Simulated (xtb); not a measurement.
**C2H4FGeN (SMILES N#C[CH](F)[GeH3]): a chain of runs**

We compute a geometry optimisation (singlet C2H4FGeN, GFN1-xTB), then a structure relaxation (singlet C2H4FGeN, GFN1-xTB), then a reaction path (singlet C2H4FGeN, GFN1-xTB) of C2H4FGeN. 

Program for the calculation: xtb 6.7.1.

1 further run of the same task is left out (set aside as unsound or not needed).

## 1. The structure to begin with

C2H4FGeN has 9 atoms, charge 0, and is taken as a singlet. As SMILES, `N#C[CH](F)[GeH3]`. The shape comes from GFN2-xTB, which is rough for such elements, and wasn't checked as a minimum. The run starts from this shape.

Bond lengths: N1–C2 1.143 Å, C2–C3 1.436 Å, C3–F4 1.387 Å, C3–Ge5 2.008 Å, C3–H6 1.097 Å, Ge5–H7 1.492 Å, Ge5–H8 1.492 Å, Ge5–H9 1.489 Å. Some angles: N1–C2–C3 176.9°, C2–C3–F4 111.2°, C2–C3–Ge5 110.5°, F4–C3–Ge5 106.0°, C2–C3–H6 109.5°, F4–C3–H6 106.9°, Ge5–C3–H6 112.6°, C3–Ge5–H7 109.2°, C3–Ge5–H8 106.7°, C3–Ge5–H9 108.2°.

## 2. A structure relaxation at GFN1-xTB (run 1)

File .CHRG:

```
0
```

File .UHF:

```
0
```

File geom.xyz:

```xyz
9

N     -2.03787     0.37717     1.75706
C     -1.44785     0.38832     0.77786
C     -0.64316     0.38382    -0.41185
F     -1.20612    -0.41669    -1.39427
Ge     1.16811    -0.39585    -0.03272
H     -0.58783     1.40000    -0.82108
H      1.85421     0.43601     0.99897
H      1.91949    -0.38060    -1.32198
H      0.98102    -1.79219     0.44802
```

Run with:

```bash
$ xtb geom.xyz --gfn 1 --opt tight | tee xtb.out
```

Log:

```text
* xtb version 6.7.1
[...]
          :  # basis functions                  34          :
[...]
          :  # electrons                        28          :
[...]
          :  Hamiltonian                  GFN1-xTB          :
[...]
          :  net charge                          0          :
          :  unpaired electrons                  0          :
[...]
   *** convergence criteria satisfied after 12 iterations ***
[...]
   *** GEOMETRY OPTIMIZATION CONVERGED AFTER 11 ITERATIONS ***
[...]
   *** convergence criteria satisfied after 3 iterations ***
[...]
         ::                     SUMMARY                     ::
         :::::::::::::::::::::::::::::::::::::::::::::::::::::
         :: total energy             -16.324764911568 Eh    ::
         :: gradient norm              0.000135002577 Eh/a0 ::
         :: HOMO-LUMO gap              5.235968749998 eV    ::
         ::.................................................::
         :: SCC energy               -16.491198872191 Eh    ::
         :: -> electrostatic           0.049665756425 Eh    ::
         :: repulsion energy           0.169254184412 Eh    ::
         :: dispersion energy         -0.002820223788 Eh    ::
         :: halogen bond corr.         0.000000000000 Eh    ::
         :: add. restraining           0.000000000000 Eh    ::
         :: total charge               0.000000000000 e     ::
         :::::::::::::::::::::::::::::::::::::::::::::::::::::
[...]
        14        2.0000           -0.4662843             -12.6882 (HOMO)
        15                         -0.2738660              -7.4523 (LUMO)
[...]
          | TOTAL ENERGY              -16.324764911568 Eh   |
          | GRADIENT NORM               0.000135002577 Eh/α |
          | HOMO-LUMO GAP               5.235968749998 eV   |
           -------------------------------------------------
[...]
```

Standard error:

```text
normal termination of xtb
```

It also wrote xtbopt.xyz:

```text
9
 energy: -16.324764911568 gnorm: 0.000135002577 xtb: 6.7.1
N           -1.85514859317174        0.25897650983612        1.81217418937183
C           -1.40660931434000        0.35527841962711        0.75839342043455
C           -0.65537220598612        0.40652384540073       -0.47953841180188
F           -1.26364128226812       -0.34292449653638       -1.45722231902400
Ge           1.11809251980937       -0.38440028393830       -0.03314084234361
H           -0.60862656298273        1.44039753956633       -0.85281583173475
H            1.77012245260113        0.46770928067027        1.00343869467092
H            1.97025294551278       -0.44163316671744       -1.25893826402518
H            0.93093004082549       -1.75993764790849        0.50765936445214
```

Run time: 0.12 s. Hardware: 1 thread of Intel Xeon Platinum 8488C (Sapphire Rapids), shared host.

Steps, from the record of the run:

| step | energy from the first frame kept (eV) |
| --- | --- |
| 0 | 0.0000 |
| 1 | -0.0153 |
| 2 | -0.0207 |
| 3 | -0.0242 |
| 4 | -0.0261 |
| 5 | -0.0274 |
| 6 | -0.0284 |
| 7 | -0.0287 |
| 8 | -0.0289 |
| 9 | -0.0289 |
| 10 | -0.0289 |

After the run. Bond lengths: N1–C2 1.149 Å, C2–C3 1.449 Å, C3–F4 1.374 Å, C3–Ge5 1.992 Å, C3–H6 1.100 Å, Ge5–H7 1.492 Å, Ge5–H8 1.494 Å, Ge5–H9 1.490 Å. Some angles: N1–C2–C3 171.4°, C2–C3–F4 111.0°, C2–C3–Ge5 104.8°, F4–C3–Ge5 109.7°, C2–C3–H6 110.2°, F4–C3–H6 106.9°, Ge5–C3–H6 114.3°, C3–Ge5–H7 108.5°, C3–Ge5–H8 109.8°, C3–Ge5–H9 109.6°.

## 3. Rotamer: a geometry optimisation at GFN1-xTB (run 2)

File geom.xyz:

```xyz
9

N     -0.77453000     1.04738000    -2.90020000
C     -0.74580000     0.76988000    -1.79148000
C     -0.64316000     0.38382000    -0.41185000
F     -0.77016000     1.48132000     0.42615000
Ge     1.16811000    -0.39585000    -0.03272000
H     -1.45961000    -0.30473000    -0.16194000
H      1.85421000     0.43601000     0.99897000
H      1.91949000    -0.38060000    -1.32198000
H      0.98102000    -1.79219000     0.44802000
```

Run with:

```bash
$ xtb -o tight --gfn 1 --chrg 0 -- geom.xyz | tee geom.out
```

Log:

```text
* xtb version 6.7.1
[...]
          :  # basis functions                  34          :
[...]
          :  # electrons                        28          :
[...]
          :  Hamiltonian                  GFN1-xTB          :
[...]
          :  net charge                          0          :
          :  unpaired electrons                  0          :
[...]
   *** convergence criteria satisfied after 12 iterations ***
[...]
   *** GEOMETRY OPTIMIZATION CONVERGED AFTER 34 ITERATIONS ***
[...]
   *** convergence criteria satisfied after 3 iterations ***
[...]
         ::                     SUMMARY                     ::
         :::::::::::::::::::::::::::::::::::::::::::::::::::::
         :: total energy             -16.324764706441 Eh    ::
         :: gradient norm              0.000224714518 Eh/a0 ::
         :: HOMO-LUMO gap              5.236739543823 eV    ::
         ::.................................................::
         :: SCC energy               -16.491315908756 Eh    ::
         :: -> electrostatic           0.049673861207 Eh    ::
         :: repulsion energy           0.169371655949 Eh    ::
         :: dispersion energy         -0.002820453634 Eh    ::
         :: halogen bond corr.         0.000000000000 Eh    ::
         :: add. restraining           0.000000000000 Eh    ::
         :: total charge              -0.000000000000 e     ::
         :::::::::::::::::::::::::::::::::::::::::::::::::::::
[...]
        14        2.0000           -0.4662744             -12.6880 (HOMO)
        15                         -0.2738278              -7.4512 (LUMO)
[...]
          | TOTAL ENERGY              -16.324764706441 Eh   |
          | GRADIENT NORM               0.000224714518 Eh/α |
          | HOMO-LUMO GAP               5.236739543823 eV   |
           -------------------------------------------------
[...]
```

Standard error:

```text
normal termination of xtb
```

It also wrote xtbopt.xyz:

```text
9
 energy: -16.324764706441 gnorm: 0.000224714518 xtb: 6.7.1
N           -1.03977163554121        0.07852980171161       -2.83390326484111
C           -0.91341709949676        0.37746145851160       -1.73140829874618
C           -0.57730686090863        0.62114026463116       -0.34350031280555
F           -0.40418421575808        1.96325198791517       -0.10613338979441
Ge           1.14607754573911       -0.33809386864110       -0.06033177325587
H           -1.39531369808702        0.28473064706464        0.31050713598764
H            1.62840742149554       -0.10760057985430        1.33452212909603
H            2.16293249993287        0.16075197743792       -1.02796266059204
H            0.92214604262458       -1.79513168877647       -0.28881956504850
```

Wall time 0.28 s (1 thread of Intel Xeon Platinum 8488C (Sapphire Rapids), shared host).

The path in brief:

| step | energy from the first frame kept (eV) |
| --- | --- |
| 0 | 0.0000 |
| 2 | -0.0269 |
| 4 | -0.0297 |
| 6 | -0.0318 |
| 8 | -0.0324 |
| 10 | -0.0333 |
| 12 | -0.0361 |
| 14 | -0.0390 |
| 16 | -0.0466 |
| 18 | -0.0576 |
| 20 | -0.0709 |
| 22 | -0.0783 |
| 24 | -0.0808 |
| 26 | -0.0842 |
| 28 | -0.0859 |
| 30 | -0.0867 |
| 32 | -0.0869 |
| 33 | -0.0869 |

After the run. Bond lengths: N1–C2 1.149 Å, C2–C3 1.449 Å, C3–F4 1.374 Å, C3–Ge5 1.993 Å, C3–H6 1.100 Å, Ge5–H7 1.494 Å, Ge5–H8 1.490 Å, Ge5–H9 1.492 Å. Some angles: N1–C2–C3 171.2°, C2–C3–F4 111.0°, C2–C3–Ge5 104.8°, F4–C3–Ge5 109.7°, C2–C3–H6 110.2°, F4–C3–H6 106.8°, Ge5–C3–H6 114.3°, C3–Ge5–H7 109.7°, C3–Ge5–H8 109.7°, C3–Ge5–H9 108.6°.

## 4. A reaction path at GFN1-xTB (path alp 0.7, path anopt 10, path kpull -0.015, path kpush 0.001) (run 3)

File b.xyz:

```xyz
9

N     -1.039772     0.078530    -2.833903
C     -0.913417     0.377461    -1.731408
C     -0.577307     0.621140    -0.343500
F     -0.404184     1.963252    -0.106133
Ge     1.146078    -0.338094    -0.060332
H     -1.395314     0.284731     0.310507
H      1.628407    -0.107601     1.334522
H      2.162932     0.160752    -1.027963
H      0.922146    -1.795132    -0.288820
```

File input.inp:

```
$path
   nrun=1
   npoint=15
   anopt=10
   kpush=0.001
   kpull=-0.015
   ppull=0.05
   alp=0.7
$end
```

File mol.xyz:

```xyz
9

N     -1.85514900     0.25897700     1.81217400
C     -1.40660900     0.35527800     0.75839300
C     -0.65537200     0.40652400    -0.47953800
F     -1.26364100    -0.34292400    -1.45722200
Ge     1.11809300    -0.38440000    -0.03314100
H     -0.60862700     1.44039800    -0.85281600
H      1.77012200     0.46770900     1.00343900
H      1.97025300    -0.44163300    -1.25893800
H      0.93093000    -1.75993800     0.50765900
```

Run with:

```bash
$ xtb --gfn 1 -I input.inp --path b.xyz -- mol.xyz | tee xtb.out
```

Log:

```text
* xtb version 6.7.1
[...]
          :  # basis functions                  34          :
[...]
          :  # electrons                        28          :
[...]
          :  Hamiltonian                  GFN1-xTB          :
[...]
          :  net charge                          0          :
          :  unpaired electrons                  0          :
[...]
   *** convergence criteria satisfied after 12 iterations ***
[...]
         ::                     SUMMARY                     ::
         :::::::::::::::::::::::::::::::::::::::::::::::::::::
         :: total energy             -16.324764911611 Eh    ::
         :: gradient norm              0.000135487765 Eh/a0 ::
         :: HOMO-LUMO gap              5.235965941450 eV    ::
         ::.................................................::
         :: SCC energy               -16.491198674389 Eh    ::
         :: -> electrostatic           0.049665990005 Eh    ::
         :: repulsion energy           0.169253986570 Eh    ::
         :: dispersion energy         -0.002820223792 Eh    ::
         :: halogen bond corr.         0.000000000000 Eh    ::
         :: add. restraining           0.000000000000 Eh    ::
         :: total charge               0.000000000000 e     ::
         :::::::::::::::::::::::::::::::::::::::::::::::::::::
[...]
        14        2.0000           -0.4662842             -12.6882 (HOMO)
        15                         -0.2738660              -7.4523 (LUMO)
[...]
     #   Z sym  total        # sym  WBO       # sym  WBO       # sym  WBO
 ---------------------------------------------------------------------------
     1   7 N    3.046 --     2 C    2.817     5 Ge   0.120
     2   6 C    3.954 --     1 N    2.817     3 C    1.040
     3   6 C    3.836 --     2 C    1.040     6 H    0.925     4 F    0.899
                             5 Ge   0.843
     4   9 F    1.080 --     3 C    0.899     5 Ge   0.108
     5  32 Ge   3.888 --     9 H    0.910     7 H    0.910     8 H    0.905
                             3 C    0.843     1 N    0.120     4 F    0.108
     6   1 H    1.010 --     3 C    0.925
     7   1 H    0.995 --     5 Ge   0.910
     8   1 H    0.996 --     5 Ge   0.905
     9   1 H    0.995 --     5 Ge   0.910
 ---------------------------------------------------------------------------
[...]
          | TOTAL ENERGY              -16.324764911611 Eh   |
          | GRADIENT NORM               0.000135487765 Eh/α |
          | HOMO-LUMO GAP               5.235965941450 eV   |
           -------------------------------------------------
[...]
```

Standard error:

```text
normal termination of xtb
```

Wall time 1.7 s (1 thread of Intel Xeon Platinum 8488C (Sapphire Rapids), shared host).

## 5. Outcome

| quantity | value |
| --- | --- |
| run 1, GFN1-xTB: total energy at the end | -16.32476 Eh |
| run 1, GFN1-xTB: dipole moment | 3.05 D |
| run 1, GFN1-xTB: HOMO energy | -12.69 eV |
| run 1, GFN1-xTB: LUMO energy | -7.45 eV |
| run 1, GFN1-xTB: HOMO–LUMO gap | 5.24 eV |
| run 1, GFN1-xTB: dispersion energy | -7.40 kJ/mol |
| rotamer: total energy at the end | -16.32476 Eh |
| rotamer: dipole moment | 3.04 D |
| rotamer: HOMO energy | -12.69 eV |
| rotamer: LUMO energy | -7.45 eV |
| rotamer: HOMO–LUMO gap | 5.24 eV |
| rotamer: dispersion energy | -7.41 kJ/mol |

In words: The optimisation (run 1, GFN1-xTB) took 11 steps and changed the energy by -0.029 eV. Mulliken charges (run 1, GFN1-xTB) run from -0.26 on N1 to +0.20 on C2. The optimisation (rotamer) took 34 steps and changed the energy by -0.087 eV. Mulliken charges (rotamer) run from -0.26 on N1 to +0.20 on C2. Mulliken charges (run 3, GFN1-xTB) run from -0.26 on N1 to +0.20 on C2.
